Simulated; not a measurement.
# TiPd3: the cost of one run

Program: an electronic-structure code, driven from Python. Level of theory: DFT PBEsol+D4, plane waves, norm-conserving potentials. These are calculated values, not measurements.

**1. The structure**

TiPd3 Fm-3m: It takes space group Fm-3m (No. 225, cubic). The conventional cell has a = 6.060 Å, b = 6.060 Å, c = 6.060 Å, α = 90.00°, β = 90.00°, γ = 90.00°. Ti (site symmetry m-3m) has 8 Pd at 2.62 Å as nearest neighbours. Pd (site symmetry m-3m) has 8 Pd at 2.62 Å as nearest neighbours. Pd (site symmetry -43m) has 4 Ti at 2.62 Å and 4 Pd at 2.62 Å as nearest neighbours.

TiPd3 Pm-3m: It takes space group Pm-3m (No. 221, cubic). The conventional cell has a = 4.170 Å, b = 4.170 Å, c = 4.170 Å, α = 90.00°, β = 90.00°, γ = 90.00°. Ti (site symmetry m-3m) is surrounded by 6 Pd at 2.08 Å. Pd (site symmetry 4/mmm) has 2 Ti at 2.08 Å as nearest neighbours.

The script holds or builds the structure itself.

**2. Script**

The input, tipd3_prototypes.py:

```python
"""TiPd3 on common prototypes, each relaxed."""

import logging
import sys
import warnings

import dft
import numpy as np

logging.basicConfig(stream=sys.stdout, format="%(name)s: %(message)s")
log = logging.getLogger("tipd3")
log.setLevel(logging.INFO)

params = {
    "functional": "pbesol",
    "dispersion": "d4",
    "k_spacing": 0.3,
    "filling": "gaussian",
    "sigma": 0.05,
}


def fe3al(first, second, a):
    return (
        dft.Lattice.fcc(a)
        .space_group(225)
        .atom(first, [0, 0, 0])
        .atom(second, [0.5, 0.5, 0.5])
        .atom(second, [0.25, 0.25, 0.25])
        .primitive()
    )


def reo3(a_site, b_site, a):
    return (
        dft.Lattice.cubic(a)
        .space_group(221)
        .atom(a_site, [0, 0, 0])
        .atom(b_site, [0.5, 0, 0])
    )


def cu3au(first, second, a):
    return (
        dft.Lattice.cubic(a)
        .space_group(221)
        .atom(first, [0, 0, 0])
        .atom(second, [0, 0.5, 0.5])
    )


def solve(name, crystal):
    calc = (
        crystal.calculation()
        .pseudopotentials("nc")
        .functional(params["functional"], dispersion=params["dispersion"])
        .kpoints(spacing=params["k_spacing"])  # the mesh must be finer for metals
        .occupations(params["filling"], width=params["sigma"])  # smearing steadies the SCF of a metal
        .stress()
        .band_table()  # levels at the mesh points
    )
    calc = calc.relax(force_tolerance=0.02, max_steps=40, cell=True)
    return calc.run(threads=1, pin="off")


def volume_per_atom(outcome):
    return abs(np.linalg.det(outcome.lattice.cell_ang)) / len(outcome.lattice.sites)


def pressure_gpa(outcome):
    return float(np.trace(outcome.report["stress_gpa"]) / 3)

# a is a first guess in angstrom
warnings.simplefilter("ignore", dft.DeckWarning)

phases = {}
phases["Fe3Al"] = fe3al("Ti", "Pd", 6.06)
phases["ReO3"] = reo3("Ti", "Pd", 4.17)
phases["Cu3Au"] = cu3au("Ti", "Pd", 3.82)

done = {}
for name, crystal in phases.items():
    done[name] = solve(name, crystal)
    log.info(f"{name}: {done[name].report['energy_sigma0_ev']:.4f} eV, {len(done[name].lattice.sites)} atoms")

energy = {name: o.report["energy_sigma0_ev"] / len(o.lattice.sites) for name, o in done.items()}
lowest = min(energy.values())
rows = [(name, len(o.lattice.sites), 1000 * (energy[name] - lowest), volume_per_atom(o), pressure_gpa(o)) for name, o in done.items()]
rows.sort(key=lambda row: row[2])
log.info("     phase       atoms  dE (meV/atom)  V (A^3/atom)     P (GPa)")
for row in rows:
    log.info(f"{str(row[0]):>10}  {row[1]:10d}  {row[2]:13.1f}  {row[3]:12.3f}  {row[4]:10.2f}")
```

**3. The run**

On the command line:

```console
python tipd3_prototypes.py
```

Q: Estimate wall time and peak memory on 1 thread of Intel Xeon Platinum 8259CL at 2.50GHz (Skylake/Cascade Lake), shared host.

About 3.4 min, with a peak of 0.67 GiB.
